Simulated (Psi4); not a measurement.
# One shape, several levels: CBrF3 (bromofluoroform)

We compute a comparison of 4 runs (HF/STO-3G, HF/3-21G, HSE06/def2-SVP, MP3/def2-SVP) of CBrF3 (bromofluoroform). 

Program for the calculation: Psi4 1.11.

## 1. The molecule

CBrF3: 5 atoms, total charge 0, spin state singlet. As SMILES, `FC(F)(F)Br`. The C2–F3 distance was set to 1.717 Å, away from the relaxed value.

Bond lengths: F1–C2 1.321 Å, C2–F4 1.321 Å, C2–Br5 1.931 Å. Angles: F1–C2–F4 108.8°, F1–C2–Br5 110.1°, F4–C2–Br5 110.1°. A long bond or contact: C2–F3 1.717 Å.

## 2. Energy and gradient at HF/STO-3G (run 1)

Contents of job.json:

```json
{
 "schema_name": "qcschema_input",
 "schema_version": 1,
 "molecule": {
  "schema_name": "qcschema_molecule",
  "schema_version": 2,
  "symbols": ["F", "C", "F", "F", "Br"],
  "geometry": [0.49210736, 0.69449514, 2.75233697, 0.49928832, 0.4159684, 0.27195805, -1.33002704, -2.15116973, -0.49775386, 2.84005427, -0.00852078, -0.48332769, -0.81267294, 3.41912116, -1.33260841],
  "molecular_charge": 0,
  "molecular_multiplicity": 1,
  "fix_symmetry": "c1"
 },
 "driver": "gradient",
 "model": {
  "method": "hf",
  "basis": "STO-3G"
 },
 "keywords": {
  "puream": true,
  "e_convergence": 1e-09,
  "d_convergence": 1e-08,
  "scf_type": "pk",
  "scf_properties": ["QUADRUPOLE", "LOWDIN_CHARGES", "MAYER_INDICES"]
 }
}
```

Launch:

```sh
$ psi4 --qcschema job.json -n 1 --memory 2200MB
```

stdout:

```text
[...]
  Running in c1 symmetry.
[...]
  Nuclear repulsion =  351.662603226244073
[...]
  Multiplicity = 1
[...]
  Nalpha       = 34
  Nbeta        = 34
[...]
    Number of basis functions: 38
[...]
   @RHF iter   1: -2875.69674590059003   -2.67989e+00   1.86080e-02 ADIIS/DIIS
[...]
   @RHF iter  11: -2876.12372964194492   -2.27374e-12   6.19005e-09 DIIS
[...]
  @RHF Final Energy: -2876.12372964194492
   => Energetics <=
    Nuclear Repulsion Energy =            351.6626032262440731
    One-Electron Energy =               -4727.9867000383565028
    Two-Electron Energy =                1500.2003671701672829
    Total Energy =                      -2876.1237296419453742
[...]
 Multipole Moments:
 ------------------------------------------------------------------------------------
     Multipole            Electronic (a.u.)      Nuclear  (a.u.)        Total (a.u.)
 ------------------------------------------------------------------------------------
 L = 1.  Multiply by 2.5417464519 to convert [e a0] to [Debye]
 Dipole X            :         -1.6437820            1.8146693            0.1708872
 Dipole Y            :          4.6203948           -4.5683673            0.0520275
 Dipole Z            :         -2.1967303            2.3094392            0.1127089
 Magnitude           :                                                    0.2112170
 L = 2.  Multiply by 1.3450342976 to convert [e a0^2] to [Debye ang]
 Quadrupole XX       :       -140.2253680          114.5413807          -25.6839873
 Quadrupole XY       :         55.3501912          -55.6143559           -0.2641647
[...]
  -Total Gradient:
     Atom            X                  Y                   Z
    ------   -----------------  -----------------  -----------------
       1        0.008202251708     0.007533079083    -0.042282076658
       2        0.114903300789     0.105438203718     0.060466129446
       3       -0.096915431012    -0.133288573071    -0.041370086071
       4       -0.034779691781     0.020401745093     0.016936479004
       5        0.008589570449    -0.000084454819     0.006249554363
[...]
```

The result, in JSON:

```text
{
 "driver": "gradient",
 "model": {
  "method": "hf",
  "basis": "STO-3G"
 },
 "success": true,
 "return_result": [0.008202251707918, 0.007533079083404622, -0.04228207665832018, 0.1149033007891771, 0.10543820371844212, 0.06046612944586344, -0.09691543101173752, -0.13328857307068076, -0.04137008607054986, -0.03477969178123452, 0.02040174509341578, 0.01693647900381537, 0.008589570448742562, -8.44548194610939e-05, 0.006249554362942833],
 "properties": {
  "calcinfo_nbasis": 38,
  "calcinfo_nmo": 38,
  "calcinfo_nalpha": 34,
  "calcinfo_nbeta": 34,
  "calcinfo_natom": 5,
  "nuclear_repulsion_energy": 351.6626032262441,
  "return_energy": -2876.123729641945,
  "return_gradient": [0.008202251707918, 0.007533079083404622, -0.04228207665832018, 0.1149033007891771, 0.10543820371844212, 0.06046612944586344, -0.09691543101173752, -0.13328857307068076, -0.04137008607054986, -0.03477969178123452, 0.02040174509341578, 0.01693647900381537, 0.008589570448742562, -8.44548194610939e-05, 0.006249554362942833],
  "scf_one_electron_energy": -4727.9867000383565,
  "scf_two_electron_energy": 1500.2003671701673,
  "scf_dipole_moment": [0.1708872274558395, 0.05202753269568028, 0.11270893518446634],
  "scf_total_energy": -2876.123729641945,
  "scf_total_gradient": [0.008202251707918, 0.007533079083404622, -0.04228207665832018, 0.1149033007891771, 0.10543820371844212, 0.06046612944586344, -0.09691543101173752, -0.13328857307068076, -0.04137008607054986, -0.03477969178123452, 0.02040174509341578, 0.01693647900381537, 0.008589570448742562, -8.44548194610939e-05, 0.006249554362942833],
  "scf_iterations": 11
 }
}
```

Run time: 1.5 s. Hardware: 1 thread of Intel Xeon 6975P-C (Granite Rapids), shared host; peak memory 0.2 GiB.

## 3. Energy and forces at HF/3-21G (run 2)

Contents of cbrf3.py:

```python
import psi4

psi4.set_memory(2200000000)
psi4.set_num_threads(1)
psi4.core.set_output_file('cbrf3.out', False)

molecule = psi4.geometry("""
F      0.49210736     0.69449514     2.75233697
C      0.49928832     0.41596840     0.27195805
F     -1.33002704    -2.15116973    -0.49775386
F      2.84005427    -0.00852078    -0.48332769
Br    -0.81267294     3.41912116    -1.33260841
units au
symmetry c1
""")

psi4.set_options({
    'basis': '3-21G',
    'puream': True,
    'e_convergence': 1e-09,
    'd_convergence': 1e-08,
    'scf_type': 'pk',
})

result, w = psi4.gradient('scf', return_wfn=True)
print('gradient / Eh bohr^-1')
print(result.np.round(6))
print(f'energy = {w.energy():.10f} Eh')
```

Launch:

```sh
$ python cbrf3.py
```

cbrf3.out:

```text
[...]
  Running in c1 symmetry.
[...]
  Nuclear repulsion =  351.662603226244073
[...]
  Multiplicity = 1
[...]
  Nalpha       = 34
  Nbeta        = 34
[...]
    Number of basis functions: 58
[...]
   @RHF iter   1: -2894.03179439725727   -2.12360e+00   1.25495e-02 DIIS/ADIIS
[...]
   @RHF iter  13: -2894.33311340969158   -3.63798e-12   3.06992e-09 DIIS
[...]
  @RHF Final Energy: -2894.33311340969158
   => Energetics <=
    Nuclear Repulsion Energy =            351.6626032262440731
    One-Electron Energy =               -4735.8491235707606393
    Two-Electron Energy =                1489.8534069348256708
    Total Energy =                      -2894.3331134096911228
[...]
 Multipole Moments:
 ------------------------------------------------------------------------------------
     Multipole            Electronic (a.u.)      Nuclear  (a.u.)        Total (a.u.)
 ------------------------------------------------------------------------------------
 L = 1.  Multiply by 2.5417464519 to convert [e a0] to [Debye]
 Dipole X            :         -1.6964694            1.8146693            0.1181998
 Dipole Y            :          5.3860185           -4.5683673            0.8176512
 Dipole Z            :         -2.4013169            2.3094392           -0.0918777
 Magnitude           :                                                    0.8312438
[...]
  -Total Gradient:
     Atom            X                  Y                   Z
    ------   -----------------  -----------------  -----------------
       1        0.008748287535     0.013701448505    -0.002226653822
       2        0.054113956173     0.072496357337     0.023513095344
       3       -0.075548489416    -0.103463399078    -0.032344834112
       4        0.003577065978     0.015249103955     0.004888115059
       5        0.009109179762     0.002016489387     0.006170277404
[...]
```

Standard output:

```text
gradient / Eh bohr^-1
[[ 0.008748  0.013701 -0.002227]
 [ 0.054114  0.072496  0.023513]
 [-0.075548 -0.103463 -0.032345]
 [ 0.003577  0.015249  0.004888]
 [ 0.009109  0.002016  0.00617 ]]
energy = -2894.3331134097 Eh
```

Wall time 1.5 s (1 thread of Intel Xeon 6975P-C (Granite Rapids), shared host); peak memory 0.21 GiB.

Run 3 isn't shown in full; the table further down has it.

## 4. A single-point energy at MP3/def2-SVP (run 4)

Contents of run_ase.py:

```python
import numpy as np
from ase.calculators.psi4 import Psi4
from ase import Atoms

atoms = Atoms(['F', 'C', 'F', 'F', 'Br'], positions=[
    [0.260412, 0.367511, 1.456474],
    [0.264212, 0.220121, 0.143914],
    [-0.703820, -1.138350, -0.263400],
    [1.502892, -0.004509, -0.255766],
    [-0.430048, 1.809321, -0.705186],
])
calc = Psi4(atoms=atoms, method='mp3', basis='def2-SVP', memory='2200MB', num_threads=1, charge=0, multiplicity=1, label='cbrf3', reference='rhf')
calc.psi4.set_options({'puream': True, 'e_convergence': 1e-09, 'd_convergence': 1e-08, 'scf_type': 'pk', 'num_frozen_docc': 13, 'mp_type': 'conv'})
atoms.calc = calc

print(f'energy: {atoms.get_potential_energy():.6f} eV')
```

Launch:

```sh
$ python run_ase.py
```

cbrf3.dat:

```text
[...]
  Running in c1 symmetry.
[...]
  Nuclear repulsion =  351.662603009388931
[...]
  Multiplicity = 1
[...]
  Nalpha       = 34
  Nbeta        = 34
[...]
    Number of basis functions: 88
[...]
   @RHF iter   1: -2907.52708591926648   -2.13251e+00   1.41022e-02 DIIS/ADIIS
[...]
   @RHF iter  13: -2907.92455397611047   -4.09273e-12   4.84770e-09 DIIS
[...]
    Orbital Energies [Eh]
    ---------------------
    Doubly Occupied:
       1A   -490.038234     2A    -65.206941     3A    -58.579139
       4A    -58.577056     5A    -58.577024     6A    -26.396584
       7A    -26.396566     8A    -26.292489     9A    -11.606591
      10A     -9.898850    11A     -7.516681    12A     -7.505440
      13A     -7.505317    14A     -3.259716    15A     -3.254649
      16A     -3.254480    17A     -3.242131    18A     -3.242130
      19A     -1.746394    20A     -1.672064    21A     -1.506167
      22A     -1.113960    23A     -0.966228    24A     -0.860742
      25A     -0.827454    26A     -0.821288    27A     -0.746085
      28A     -0.716621    29A     -0.667227    30A     -0.627191
      31A     -0.624328    32A     -0.565063    33A     -0.476005
      34A     -0.474338
[...]
  @RHF Final Energy: -2907.92455397611047
   => Energetics <=
    Nuclear Repulsion Energy =            351.6626030093889312
    One-Electron Energy =               -4749.6519644310237709
    Two-Electron Energy =                1490.0648074455239112
    Total Energy =                      -2907.9245539761104737
[...]
 Multipole Moments:
 ------------------------------------------------------------------------------------
     Multipole            Electronic (a.u.)      Nuclear  (a.u.)        Total (a.u.)
 ------------------------------------------------------------------------------------
 L = 1.  Multiply by 2.5417464519 to convert [e a0] to [Debye]
 Dipole X            :         -1.5860672            1.8146693            0.2286021
 Dipole Y            :          5.5038750           -4.5683673            0.9355077
 Dipole Z            :         -2.3468148            2.3094392           -0.0373756
 Magnitude           :                                                    0.9637586
[...]
	SCS-MP2 Total Energy (a.u.)        : -2908.81166259726388
	SOS-MP2 Total Energy (a.u.)        : -2908.78853505159395
[...]
	SOS-PI-MP2 Total Energy (a.u.)     : -2908.85499513432342
[...]
	MP2 Total Energy (a.u.)            : -2908.85791768860508
[...]
	SCS-MP3 Total Energy (a.u.)        : -2908.80961796709562
[...]
	MP3 Total Energy (a.u.)            : -2908.84973916793206
[...]
```

Standard output:

```text
energy: -79153.833139 eV
```

Wall time 5.4 s (1 thread of Intel Xeon 6975P-C (Granite Rapids), shared host); peak memory 0.52 GiB.

## 5. The series

```
run           level         integration grid      task   energy (Eh)  dipole moment (D)  HOMO energy (eV)  LUMO energy (eV)  wall time
  1       HF/STO-3G                        –  gradient  -2876.123730               0.54             -9.44              7.25      1.5 s
  2        HF/3-21G                        –  gradient  -2894.333113               2.11            -12.69              2.24      1.5 s
  3  HSE06/def2-SVP  99 radial × 590 angular  gradient  -2910.546694               2.02             -9.04             -2.40       21 s
  4    MP3/def2-SVP                        –    energy  -2908.849739                  –            -12.91              2.15      5.4 s
```

## 6. What came out

| quantity | value |
| --- | --- |
| run 4: total energy | -2908.84974 Eh |
| run 4: HOMO energy (Hartree–Fock orbitals) | -12.91 eV |
| run 4: LUMO energy (Hartree–Fock orbitals) | 2.15 eV |
| run 4: HOMO–LUMO gap (Hartree–Fock orbitals) | 15.06 eV |
| run 4: correlation energy (13 core orbitals frozen) | -925.2 mEh |

Over runs 1, 2, 3 the dipole moment (its size) runs from 0.54 D (HF/STO-3G) to 2.11 D (HF/3-21G). Over runs 1, 2, 3 the HOMO–LUMO gap runs from 6.64 eV (HSE06/def2-SVP) to 16.69 eV (HF/STO-3G). The two ends differ in method and basis. In run 1 the basis is minimal, so the values are rough. All runs together took 29 s, the longest 21 s.
